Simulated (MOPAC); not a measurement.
**SnH2ClO2F (SMILES [OH][Sn]([OH])([F])[Cl]) at PM3**

Aim: the adiabatic ionisation energy of SnH2ClO2F at PM3, from 2 runs. 

The calculation is run with MOPAC 23.2.5.

6 further runs of the same task are left out: 6 set aside as unsound or not needed.

**1. The system as given**

SnH2ClO2F: 7 atoms, total charge 0, spin state singlet. SMILES: `[OH][Sn]([OH])([F])[Cl]`. All atoms were displaced at random from a relaxed shape. The run starts from this shape.

Bond lengths: O1–Sn2 1.960 Å, Sn2–O3 1.931 Å, Sn2–F4 1.912 Å, Sn2–Cl5 2.267 Å, O1–H6 0.970 Å, O3–H7 0.966 Å. Angles: O1–Sn2–O3 108.2°, O1–Sn2–F4 106.5°, O1–Sn2–Cl5 114.5°, O3–Sn2–F4 112.0°, O3–Sn2–Cl5 109.3°, F4–Sn2–Cl5 106.4°, Sn2–O1–H6 112.6°, Sn2–O3–H7 111.4°.

**2. A structure relaxation at PM3**

job.mop reads:

```
GNORM=0.01 DISP CYCLES=300 BONDS MULLIK PM3 THREADS=1 AUX(PRECISION=6)
ClFH2O2Sn

O     -1.210805 1     0.269577 1     1.079131 1
Sn     0.116048 1     0.135117 1    -0.357167 1
O      1.756168 1    -0.549051 1     0.398558 1
F     -0.619054 1    -1.049465 1    -1.665604 1
Cl     0.542467 1     2.086519 1    -1.428828 1
H     -2.119251 1     0.152619 1     0.760296 1
H      1.585977 1    -1.086909 1     1.182416 1
```

Run with:

```sh
$ mopac job.mop
```

job.out, cut to the lines that bear on the results:

```text
MOPAC v23.2.5
PM3 CALCULATION RESULTS
[...]
 *  GNORM      - EXIT WHEN GRADIENT NORM DROPS BELOW 0.010
[...]
           Empirical Formula: H2 O2 Sn F Cl  =     7 atoms
      MOLECULAR POINT GROUP   :   C1
[...]
 CYCLE:     1 TIME:   0.004 TIME LEFT:  2.00D  GRAD.:    66.059 HEAT: -178.7872
[...]
 CYCLE:   108 TIME:   0.000 TIME LEFT:  2.00D  GRAD.:     0.021 HEAT: -182.7386
[...]
     SCF FIELD WAS ACHIEVED
[...]
                              SUM =       -182.73862 KCAL/MOL = FINAL HEAT OF FORMATION
          TOTAL ENERGY            =      -1459.24657 EV
          ELECTRONIC ENERGY       =      -3496.96028 EV
          CORE-CORE REPULSION     =       2037.71371 EV
          COSMO AREA              =        128.47 SQUARE ANGSTROMS
          COSMO VOLUME            =        116.76 CUBIC ANGSTROMS
          GRADIENT NORM           =          0.02059          =       0.00778 PER ATOM
          IONIZATION POTENTIAL    =         11.765947 EV
          HOMO LUMO ENERGIES (EV) =        -11.766 -2.523
          NO. OF FILLED LEVELS    =         16
          MOLECULAR WEIGHT        =        207.1560         POINT GROUP:  C1
[...]
                             CARTESIAN COORDINATES
   1    O       -1.282292657     0.313818012     0.998536356
   2   Sn        0.090073972     0.103463111    -0.338547227
   3    O        1.677655415    -0.738337913     0.357293713
   4    F       -0.585306774    -1.081610313    -1.668926264
   5   Cl        0.574427275     2.124037323    -1.362408626
   6    H       -2.203947253     0.258619747     0.818108297
   7    H        2.214100781    -0.354470148     1.028559672
           Empirical Formula: H2 O2 Sn F Cl  =     7 atoms
      MOLECULAR POINT GROUP   :   C1
[...]
              NET ATOMIC CHARGES AND DIPOLE CONTRIBUTIONS
  ATOM NO.   TYPE          CHARGE      No. of ELECS.   s-Pop       p-Pop
    1          O          -0.651337        6.6513     1.77712     4.87422
    2         Sn           1.614302        2.3857     0.95086     1.43484
    3          O          -0.619255        6.6193     1.77647     4.84279
    4          F          -0.403281        7.4033     1.69448     5.70880
    5         Cl          -0.440526        7.4405     1.97612     5.46440
    6          H           0.250523        0.7495     0.74948
    7          H           0.249576        0.7504     0.75042
 DIPOLE           X         Y         Z       TOTAL
 POINT-CHG.    -0.359    -0.496     1.521     1.640
 HYBRID        -0.258    -0.017     0.520     0.581
 SUM           -0.618    -0.513     2.042     2.194
[...]
 * JOB ENDED NORMALLY *
[...]
```

It took 0.16 s on 1 thread of Intel Xeon 6975P-C (Granite Rapids), shared host.

Steps, from the record of the run:

| step | energy from the first frame kept (eV) | largest force (eV/Å) |
| --- | --- | --- |
| 0 | 0.0000 | 1.6885 |
| 5 | -0.1111 | 1.2611 |
| 10 | -0.1400 | 0.1243 |
| 15 | -0.1479 | 0.1179 |
| 20 | -0.1551 | 0.6050 |
| 25 | -0.1637 | 0.1495 |
| 30 | -0.1675 | 0.0796 |
| 35 | -0.1686 | 0.0191 |
| 40 | -0.1689 | 0.0419 |
| 45 | -0.1693 | 0.0251 |
| 50 | -0.1696 | 0.0137 |
| 55 | -0.1699 | 0.0214 |
| 60 | -0.1707 | 0.0113 |
| 65 | -0.1709 | 0.0763 |
| 70 | -0.1712 | 0.0118 |
| 75 | -0.1713 | 0.0081 |
| 80 | -0.1713 | 0.0130 |
| 85 | -0.1713 | 0.0031 |
| 90 | -0.1713 | 0.0753 |
| 95 | -0.1712 | 0.0699 |
| 100 | -0.1713 | 0.0012 |
| 105 | -0.1713 | 0.0007 |
| 107 | -0.1713 | 0.0006 |

After the run. Bond lengths: O1–Sn2 1.928 Å, Sn2–O3 1.927 Å, Sn2–F4 1.905 Å, Sn2–Cl5 2.316 Å, O1–H6 0.941 Å, O3–H7 0.941 Å. Angles: O1–Sn2–O3 112.6°, O1–Sn2–F4 107.4°, O1–Sn2–Cl5 111.1°, O3–Sn2–F4 105.8°, O3–Sn2–Cl5 111.6°, F4–Sn2–Cl5 107.9°, Sn2–O1–H6 123.9°, Sn2–O3–H7 123.3°.

**3. The doublet cation: a geometry optimisation at PM3**

mol.mop reads:

```
PM3 CYCLES=300 CHARGE=1 DISP DOUBLET GNORM=0.05 UHF THREADS=1 AUX(PRECISION=6)
ClFH2O2Sn, PM3

O     -1.282293 1     0.313818 1     0.998536 1
Sn     0.090074 1     0.103463 1    -0.338547 1
O      1.677655 1    -0.738338 1     0.357294 1
F     -0.585307 1    -1.081610 1    -1.668926 1
Cl     0.574427 1     2.124037 1    -1.362409 1
H     -2.203947 1     0.258620 1     0.818108 1
H      2.214101 1    -0.354470 1     1.028560 1
```

Run with:

```sh
$ mopac mol.mop
```

mol.out:

```text
MOPAC v23.2.5
PM3 CALCULATION RESULTS

 *  PM3        - The PM3 Hamiltonian to be used
 *  DOUBLET    - SPIN STATE DEFINED AS A DOUBLET
 *  UHF        - UNRESTRICTED HARTREE-FOCK CALCULATION
 *
 *
 *
 *                 CHARGE ON SYSTEM = +1
 *
 *
 *
 *  THREADS=1  - MULTI-THREADING NOT USED
 *  CYCLES=    - DO A MAXIMUM OF 300 STEPS
 *  GNORM      - EXIT WHEN GRADIENT NORM DROPS BELOW 0.050
 *  AUX        - OUTPUT AUXILIARY INFORMATION
 *  DISP       - PRINT DISPERSION AND HYDROGEN BOND ENERGIES
PM3 CYCLES=300 CHARGE=1 DISP DOUBLET GNORM=0.05 UHF THREADS=1 AUX(PRECISION=6)
 ClFH2O2Sn, PM3

   ATOM   CHEMICAL          X               Y               Z
  NUMBER   SYMBOL      (ANGSTROMS)     (ANGSTROMS)     (ANGSTROMS)

     1       O         -1.28229300  *   0.31381800  *   0.99853600  *
     2      Sn          0.09007400  *   0.10346300  *  -0.33854700  *
     3       O          1.67765500  *  -0.73833800  *   0.35729400  *
     4       F         -0.58530700  *  -1.08161000  *  -1.66892600  *
     5      Cl          0.57442700  *   2.12403700  *  -1.36240900  *
     6       H         -2.20394700  *   0.25862000  *   0.81810800  *
     7       H          2.21410100  *  -0.35447000  *   1.02856000  *

          CARTESIAN COORDINATES

    NO.       ATOM           X           Y           Z

     1         O         -1.2823      0.3138      0.9985
     2        Sn          0.0901      0.1035     -0.3385
     3         O          1.6777     -0.7383      0.3573
     4         F         -0.5853     -1.0816     -1.6689
     5        Cl          0.5744      2.1240     -1.3624
     6         H         -2.2039      0.2586      0.8181
     7         H          2.2141     -0.3545      1.0286

           Empirical Formula: H2 O2 Sn F Cl  =     7 atoms

      MOLECULAR POINT GROUP   :   C1

 DOUBLET STATE CALCULATION

          UHF CALCULATION, NO. OF ALPHA ELECTRONS =   16
                           NO. OF BETA  ELECTRONS =   15

          Geometry optimization using EF

          DIAGONAL MATRIX USED AS START HESSIAN

 CYCLE:     1 TIME:   0.016 TIME LEFT:  2.00D  GRAD.:   106.585 HEAT:  80.14065
 CYCLE:     2 TIME:   0.000 TIME LEFT:  2.00D  GRAD.:   125.230 HEAT:  73.86135
 CYCLE:     3 TIME:   0.004 TIME LEFT:  2.00D  GRAD.:    59.788 HEAT:  70.66512
 CYCLE:     4 TIME:   0.004 TIME LEFT:  2.00D  GRAD.:    51.059 HEAT:  69.85610
 CYCLE:     5 TIME:   0.000 TIME LEFT:  2.00D  GRAD.:    29.711 HEAT:  68.95652
 CYCLE:     6 TIME:   0.000 TIME LEFT:  2.00D  GRAD.:    22.382 HEAT:  68.60650
 CYCLE:     7 TIME:   0.004 TIME LEFT:  2.00D  GRAD.:    49.441 HEAT:  68.56928
 CYCLE:     8 TIME:   0.000 TIME LEFT:  2.00D  GRAD.:    15.433 HEAT:  67.72544
 CYCLE:     9 TIME:   0.000 TIME LEFT:  2.00D  GRAD.:    13.947 HEAT:  67.19712
 CYCLE:    10 TIME:   0.004 TIME LEFT:  2.00D  GRAD.:    19.381 HEAT:  66.67327
 CYCLE:    11 TIME:   0.004 TIME LEFT:  2.00D  GRAD.:    24.363 HEAT:  66.30530
 CYCLE:    12 TIME:   0.000 TIME LEFT:  2.00D  GRAD.:    17.412 HEAT:  66.13538
 CYCLE:    13 TIME:   0.000 TIME LEFT:  2.00D  GRAD.:     3.537 HEAT:  66.02822
 CYCLE:    14 TIME:   0.000 TIME LEFT:  2.00D  GRAD.:     3.909 HEAT:  66.00097
 CYCLE:    15 TIME:   0.004 TIME LEFT:  2.00D  GRAD.:     7.375 HEAT:  65.96896
 CYCLE:    16 TIME:   0.000 TIME LEFT:  2.00D  GRAD.:     4.092 HEAT:  65.95050
 CYCLE:    17 TIME:   0.000 TIME LEFT:  2.00D  GRAD.:     3.160 HEAT:  65.92195
 CYCLE:    18 TIME:   0.000 TIME LEFT:  2.00D  GRAD.:     2.771 HEAT:  65.90543
 CYCLE:    19 TIME:   0.004 TIME LEFT:  2.00D  GRAD.:     3.454 HEAT:  65.89028
 CYCLE:    20 TIME:   0.000 TIME LEFT:  2.00D  GRAD.:     2.057 HEAT:  65.88031
 CYCLE:    21 TIME:   0.000 TIME LEFT:  2.00D  GRAD.:     2.481 HEAT:  65.86363
 CYCLE:    22 TIME:   0.004 TIME LEFT:  2.00D  GRAD.:     1.840 HEAT:  65.85128
 CYCLE:    23 TIME:   0.000 TIME LEFT:  2.00D  GRAD.:     1.520 HEAT:  65.83777
 CYCLE:    24 TIME:   0.000 TIME LEFT:  2.00D  GRAD.:     1.145 HEAT:  65.83463
 CYCLE:    25 TIME:   0.000 TIME LEFT:  2.00D  GRAD.:     0.865 HEAT:  65.83221
 CYCLE:    26 TIME:   0.004 TIME LEFT:  2.00D  GRAD.:     0.734 HEAT:  65.83028
 CYCLE:    27 TIME:   0.000 TIME LEFT:  2.00D  GRAD.:     0.989 HEAT:  65.82773
 CYCLE:    28 TIME:   0.000 TIME LEFT:  2.00D  GRAD.:     0.782 HEAT:  65.82602
 CYCLE:    29 TIME:   0.004 TIME LEFT:  2.00D  GRAD.:     1.156 HEAT:  65.82279
 CYCLE:    30 TIME:   0.000 TIME LEFT:  2.00D  GRAD.:     0.507 HEAT:  65.82076
 CYCLE:    31 TIME:   0.000 TIME LEFT:  2.00D  GRAD.:     0.233 HEAT:  65.81954
 CYCLE:    32 TIME:   0.004 TIME LEFT:  2.00D  GRAD.:     0.309 HEAT:  65.81876
 CYCLE:    33 TIME:   0.000 TIME LEFT:  2.00D  GRAD.:     0.276 HEAT:  65.81816
 CYCLE:    34 TIME:   0.004 TIME LEFT:  2.00D  GRAD.:     0.240 HEAT:  65.81757
 CYCLE:    35 TIME:   0.000 TIME LEFT:  2.00D  GRAD.:     0.357 HEAT:  65.81684
 CYCLE:    36 TIME:   0.004 TIME LEFT:  2.00D  GRAD.:     0.660 HEAT:  65.81657
 CYCLE:    37 TIME:   0.000 TIME LEFT:  2.00D  GRAD.:     0.399 HEAT:  65.81564
 CYCLE:    38 TIME:   0.000 TIME LEFT:  2.00D  GRAD.:     1.586 HEAT:  65.81888
 CYCLE:    39 TIME:   0.004 TIME LEFT:  2.00D  GRAD.:     0.178 HEAT:  65.81379
 CYCLE:    40 TIME:   0.000 TIME LEFT:  2.00D  GRAD.:     0.138 HEAT:  65.81347
 CYCLE:    41 TIME:   0.000 TIME LEFT:  2.00D  GRAD.:     0.102 HEAT:  65.81283
 CYCLE:    42 TIME:   0.004 TIME LEFT:  2.00D  GRAD.:     0.155 HEAT:  65.81256
 CYCLE:    43 TIME:   0.004 TIME LEFT:  2.00D  GRAD.:     0.161 HEAT:  65.80646
 CYCLE:    44 TIME:   0.004 TIME LEFT:  2.00D  GRAD.:     0.576 HEAT:  65.80904
 CYCLE:    45 TIME:   0.000 TIME LEFT:  2.00D  GRAD.:     0.171 HEAT:  65.80574
 CYCLE:    46 TIME:   0.000 TIME LEFT:  2.00D  GRAD.:     0.170 HEAT:  65.80548
 CYCLE:    47 TIME:   0.004 TIME LEFT:  2.00D  GRAD.:     0.911 HEAT:  65.80935
 CYCLE:    48 TIME:   0.000 TIME LEFT:  2.00D  GRAD.:     0.175 HEAT:  65.80461
 CYCLE:    49 TIME:   0.000 TIME LEFT:  2.00D  GRAD.:     0.147 HEAT:  65.80444
 CYCLE:    50 TIME:   0.008 TIME LEFT:  2.00D  GRAD.:     0.768 HEAT:  65.80739
 CYCLE:    51 TIME:   0.000 TIME LEFT:  2.00D  GRAD.:     0.165 HEAT:  65.80439
 CYCLE:    52 TIME:   0.000 TIME LEFT:  2.00D  GRAD.:     0.192 HEAT:  65.80412
 CYCLE:    53 TIME:   0.004 TIME LEFT:  2.00D  GRAD.:     0.221 HEAT:  65.80387
 CYCLE:    54 TIME:   0.000 TIME LEFT:  2.00D  GRAD.:     0.220 HEAT:  65.80360
 CYCLE:    55 TIME:   0.004 TIME LEFT:  2.00D  GRAD.:     0.203 HEAT:  65.80324
 CYCLE:    56 TIME:   0.000 TIME LEFT:  2.00D  GRAD.:     0.417 HEAT:  65.80328
 CYCLE:    57 TIME:   0.004 TIME LEFT:  2.00D  GRAD.:     0.293 HEAT:  65.80196
 CYCLE:    58 TIME:   0.000 TIME LEFT:  2.00D  GRAD.:     0.214 HEAT:  65.80159
 CYCLE:    59 TIME:   0.004 TIME LEFT:  2.00D  GRAD.:     0.228 HEAT:  65.80156
 CYCLE:    60 TIME:   0.000 TIME LEFT:  2.00D  GRAD.:     0.252 HEAT:  65.80125
 CYCLE:    61 TIME:   0.000 TIME LEFT:  2.00D  GRAD.:     0.211 HEAT:  65.80089
 CYCLE:    62 TIME:   0.000 TIME LEFT:  2.00D  GRAD.:     0.608 HEAT:  65.80045
 CYCLE:    63 TIME:   0.004 TIME LEFT:  2.00D  GRAD.:     0.260 HEAT:  65.79852
 CYCLE:    64 TIME:   0.000 TIME LEFT:  2.00D  GRAD.:     0.201 HEAT:  65.79837
 CYCLE:    65 TIME:   0.004 TIME LEFT:  2.00D  GRAD.:     0.134 HEAT:  65.79821
 CYCLE:    66 TIME:   0.000 TIME LEFT:  2.00D  GRAD.:     0.165 HEAT:  65.79794
 CYCLE:    67 TIME:   0.000 TIME LEFT:  2.00D  GRAD.:     0.197 HEAT:  65.79781
 CYCLE:    68 TIME:   0.000 TIME LEFT:  2.00D  GRAD.:     0.789 HEAT:  65.80015
 CYCLE:    69 TIME:   0.004 TIME LEFT:  2.00D  GRAD.:     0.131 HEAT:  65.79731
 CYCLE:    70 TIME:   0.000 TIME LEFT:  2.00D  GRAD.:     0.071 HEAT:  65.79717
 CYCLE:    71 TIME:   0.000 TIME LEFT:  2.00D  GRAD.:     0.068 HEAT:  65.79704
 CYCLE:    72 TIME:   0.000 TIME LEFT:  2.00D  GRAD.:     0.139 HEAT:  65.79687
 CYCLE:    73 TIME:   0.004 TIME LEFT:  2.00D  GRAD.:     0.105 HEAT:  65.79681
 CYCLE:    74 TIME:   0.000 TIME LEFT:  2.00D  GRAD.:     0.078 HEAT:  65.79675
 CYCLE:    75 TIME:   0.000 TIME LEFT:  2.00D  GRAD.:     0.102 HEAT:  65.79660
 CYCLE:    76 TIME:   0.000 TIME LEFT:  2.00D  GRAD.:     0.090 HEAT:  65.79649
 CYCLE:    77 TIME:   0.004 TIME LEFT:  2.00D  GRAD.:     0.366 HEAT:  65.79729
 CYCLE:    78 TIME:   0.000 TIME LEFT:  2.00D  GRAD.:     0.064 HEAT:  65.79631
 CYCLE:    79 TIME:   0.004 TIME LEFT:  2.00D  GRAD.:     0.076 HEAT:  65.79620
 CYCLE:    80 TIME:   0.000 TIME LEFT:  2.00D  GRAD.:     0.361 HEAT:  65.79633
 CYCLE:    81 TIME:   0.000 TIME LEFT:  2.00D  GRAD.:     0.098 HEAT:  65.79609
 CYCLE:    82 TIME:   0.000 TIME LEFT:  2.00D  GRAD.:     0.142 HEAT:  65.79613
 CYCLE:    83 TIME:   0.004 TIME LEFT:  2.00D  GRAD.:     0.063 HEAT:  65.79595
 CYCLE:    84 TIME:   0.000 TIME LEFT:  2.00D  GRAD.:     0.292 HEAT:  65.79618
 CYCLE:    85 TIME:   0.000 TIME LEFT:  2.00D  GRAD.:     0.077 HEAT:  65.79582
 CYCLE:    86 TIME:   0.000 TIME LEFT:  2.00D  GRAD.:     0.053 HEAT:  65.79579
 CYCLE:    87 TIME:   0.004 TIME LEFT:  2.00D  GRAD.:     0.064 HEAT:  65.79568
 CYCLE:    88 TIME:   0.000 TIME LEFT:  2.00D  GRAD.:     0.047 HEAT:  65.79558

     GRADIENT =  0.04695 IS LESS THAN CUTOFF =  0.05000

 -------------------------------------------------------------------------------
 PM3 CYCLES=300 CHARGE=1 DISP DOUBLET GNORM=0.05 UHF THREADS=1 AUX(PRECISION=6)
 ClFH2O2Sn, PM3

     GEOMETRY OPTIMISED USING EIGENVECTOR FOLLOWING (EF).
     SCF FIELD WAS ACHIEVED

                              PM3 CALCULATION

          FINAL HEAT OF FORMATION =         65.79556 KCAL/MOL =     275.28861 KJ/MOL

          TOTAL ENERGY            =     -33402.49109 KCAL/MOL = ELECTRONIC ENERGY + CORE-CORE REPULSION
          ENERGY OF ATOMS         =      33468.28665 KCAL/MOL
                              SUM =         65.79556 KCAL/MOL
          DISPERSION ENERGY       =          0.00000 KCAL/MOL
                              SUM =         65.79556 KCAL/MOL = FINAL HEAT OF FORMATION

          TOTAL ENERGY            =      -1448.46911 EV
          ELECTRONIC ENERGY       =      -3470.74824 EV
          CORE-CORE REPULSION     =       2022.27914 EV
          COSMO AREA              =        129.94 SQUARE ANGSTROMS
          COSMO VOLUME            =        120.88 CUBIC ANGSTROMS

          GRADIENT NORM           =          0.04695          =       0.01775 PER ATOM
          IONIZATION POTENTIAL    =         17.086296 EV
          ALPHA SOMO LUMO (EV)    =        -17.089 -7.671
          BETA  SOMO LUMO (EV)    =        -17.086 -9.635
          NO. OF ALPHA ELECTRONS  =         16
          NO. OF BETA  ELECTRONS  =         15
          MOLECULAR WEIGHT        =        207.1560         POINT GROUP:  C1

          MOLECULAR DIMENSIONS (Angstroms)

            Atom       Atom       Distance
            H     7    H     6     4.57751
           Cl     5    F     4     3.34018
           Cl     5    H     7     2.60493

          SCF CALCULATIONS        =         97

          WALL-CLOCK TIME         =      0.145 SECONDS
          COMPUTATION TIME        =      0.129 SECONDS

   ATOM   CHEMICAL          X               Y               Z
  NUMBER   SYMBOL      (ANGSTROMS)     (ANGSTROMS)     (ANGSTROMS)

     1       O         -1.33374587  *   0.60943749  *   0.90580315  *
     2      Sn          0.00548540  *  -0.15381608  *  -0.22268025  *
     3       O          1.85576205  *  -0.41887822  *   0.17395116  *
     4       F         -0.54528323  *  -1.00998238  *  -1.81514880  *
     5      Cl          0.61763578  *   2.12934226  *  -1.30305059  *
     6       H         -2.25038764  *   0.38358974  *   0.93894397  *
     7       H          2.24382253  *  -0.48057399  *   1.03311142  *

                             CARTESIAN COORDINATES

   1    O       -1.333745873     0.609437490     0.905803149
   2   Sn        0.005485402    -0.153816082    -0.222680252
   3    O        1.855762052    -0.418878225     0.173951159
   4    F       -0.545283225    -1.009982385    -1.815148804
   5   Cl        0.617635781     2.129342261    -1.303050588
   6    H       -2.250387645     0.383589742     0.938943971
   7    H        2.243822528    -0.480573987     1.033111422

           Empirical Formula: H2 O2 Sn F Cl  =     7 atoms

      MOLECULAR POINT GROUP   :   C1

          ALPHA EIGENVALUES
 -61.41133 -42.18699 -41.20657 -26.30697 -23.67756 -22.61623 -21.20522 -21.02540
 -20.70876 -19.25023 -18.97360 -18.28642 -17.98363 -17.32036 -17.10388 -17.08930
  -7.67070  -6.35859  -4.28415  -4.18423  -0.32564  -0.24343

           BETA EIGENVALUES
 -58.00194 -42.18398 -41.20253 -26.30700 -23.66834 -22.60723 -21.20361 -21.02236
 -20.70534 -19.24499 -18.96273 -18.23965 -17.97792 -17.30720 -17.08630  -9.63544
  -7.65085  -6.33546  -4.27053  -4.15971  -0.32373  -0.24165

              NET ATOMIC CHARGES AND DIPOLE CONTRIBUTIONS

  ATOM NO.   TYPE          CHARGE      No. of ELECS.   s-Pop       p-Pop
    1          O          -0.594943        6.5949     1.77384     4.82110
    2         Sn           1.611327        2.3887     0.95471     1.43396
    3          O          -0.569546        6.5695     1.77339     4.79616
    4          F          -0.341038        7.3410     1.67890     5.66214
    5         Cl           0.304022        6.6960     1.98440     4.71158
    6          H           0.295425        0.7046     0.70458
    7          H           0.294754        0.7052     0.70525
 DIPOLE           X         Y         Z       TOTAL
 POINT-CHG.     0.080     1.891     1.115     2.197
 HYBRID        -0.388    -0.510     0.810     1.033
 SUM           -0.308     1.381     1.925     2.389

          ATOMIC ORBITAL ELECTRON POPULATIONS

     Atom    s        px        py        pz
    1  O   1.77384   1.33094   1.74159   1.74857
    2 Sn   0.95471   0.48215   0.45349   0.49832
    3  O   1.77339   1.41741   1.90981   1.46894
    4  F   1.67890   1.94608   1.90993   1.80614
    5 Cl   1.98440   1.20423   1.64267   1.86468
    6  H   0.70458
    7  H   0.70525

                    (SZ)    =    0.500000
                    (S**2)  =    0.750093

          ATOMIC ORBITAL SPIN POPULATIONS

    Atom   Total    s     px     py     pz
         Atomic
    1  O  0.0075  0.000  0.000  0.002  0.005
    2 Sn -0.0022 -0.002 -0.001  0.001 -0.000
    3  O  0.0029  0.000  0.003 -0.000 -0.000
    4  F -0.0005  0.000  0.000 -0.000 -0.001
    5 Cl  0.9922  0.001  0.771  0.141  0.080
    6  H -0.0001 -0.000
    7  H  0.0002  0.000

 *                    *
 * JOB ENDED NORMALLY *
 *                    *

 TOTAL JOB TIME:             0.15 SECONDS

 == MOPAC DONE ==
```

It took 0.18 s on 1 thread of Intel Xeon 6975P-C (Granite Rapids), shared host.

Steps, from the record of the run:

| step | energy from the first frame kept (eV) | largest force (eV/Å) |
| --- | --- | --- |
| 0 | 0.0000 | 3.6828 |
| 4 | -0.4850 | 0.8053 |
| 8 | -0.5613 | 0.3011 |
| 12 | -0.6120 | 0.0893 |
| 16 | -0.6166 | 0.0671 |
| 20 | -0.6191 | 0.0655 |
| 24 | -0.6205 | 0.0275 |
| 28 | -0.6209 | 0.0315 |
| 32 | -0.6211 | 0.0070 |
| 36 | -0.6212 | 0.0115 |
| 40 | -0.6213 | 0.0027 |
| 44 | -0.6216 | 0.0044 |
| 48 | -0.6217 | 0.0035 |
| 52 | -0.6217 | 0.0050 |
| 56 | -0.6218 | 0.0082 |
| 60 | -0.6218 | 0.0056 |
| 64 | -0.6219 | 0.0032 |
| 68 | -0.6220 | 0.0031 |
| 72 | -0.6220 | 0.0025 |
| 76 | -0.6220 | 0.0102 |
| 80 | -0.6220 | 0.0029 |
| 84 | -0.6220 | 0.0021 |
| 87 | -0.6221 | 0.0011 |

After the run. Bond lengths: O1–Sn2 1.910 Å, Sn2–O3 1.911 Å, Sn2–F4 1.890 Å, Sn2–Cl5 2.599 Å, O1–H6 0.945 Å, O3–H7 0.945 Å. Angles: O1–Sn2–O3 127.7°, O1–Sn2–F4 118.3°, O1–Sn2–Cl5 93.4°, O3–Sn2–F4 113.2°, O3–Sn2–Cl5 88.9°, F4–Sn2–Cl5 96.7°, Sn2–O1–H6 127.3°, Sn2–O3–H7 126.6°.

**4. Outcome**

At PM3:

| quantity | value |
| --- | --- |
| run 1, PM3: total energy at the end | -53.62632 Eh |
| run 1, PM3: dipole moment | 2.19 D |
| run 1, PM3: HOMO energy | -11.77 eV |
| run 1, PM3: LUMO energy | -2.52 eV |
| run 1, PM3: HOMO–LUMO gap | 9.24 eV |
| run 1, PM3: heat of formation | -182.7 kcal/mol |
| doublet cation: total energy at the end | -53.23026 Eh |
| doublet cation: HOMO energy (over α and β) | -17.09 eV |
| doublet cation: LUMO energy (over α and β) | -9.63 eV |
| doublet cation: heat of formation | 65.8 kcal/mol |
| doublet cation: ⟨S²⟩ | 0.750 |
| adiabatic ionisation energy (to the doublet cation, no zero-point term) | 10.777 eV |

In words: The adiabatic ionisation energy (to the doublet cation, no zero-point term) is 10.78 eV (1040 kJ/mol). The optimisation (run 1, PM3) took 107 steps and changed the energy by -0.171 eV. Mulliken charges (run 1, PM3) run from -0.69 on O1 to +1.81 on Sn2. The optimisation (doublet cation) took 87 steps and changed the energy by -0.622 eV.
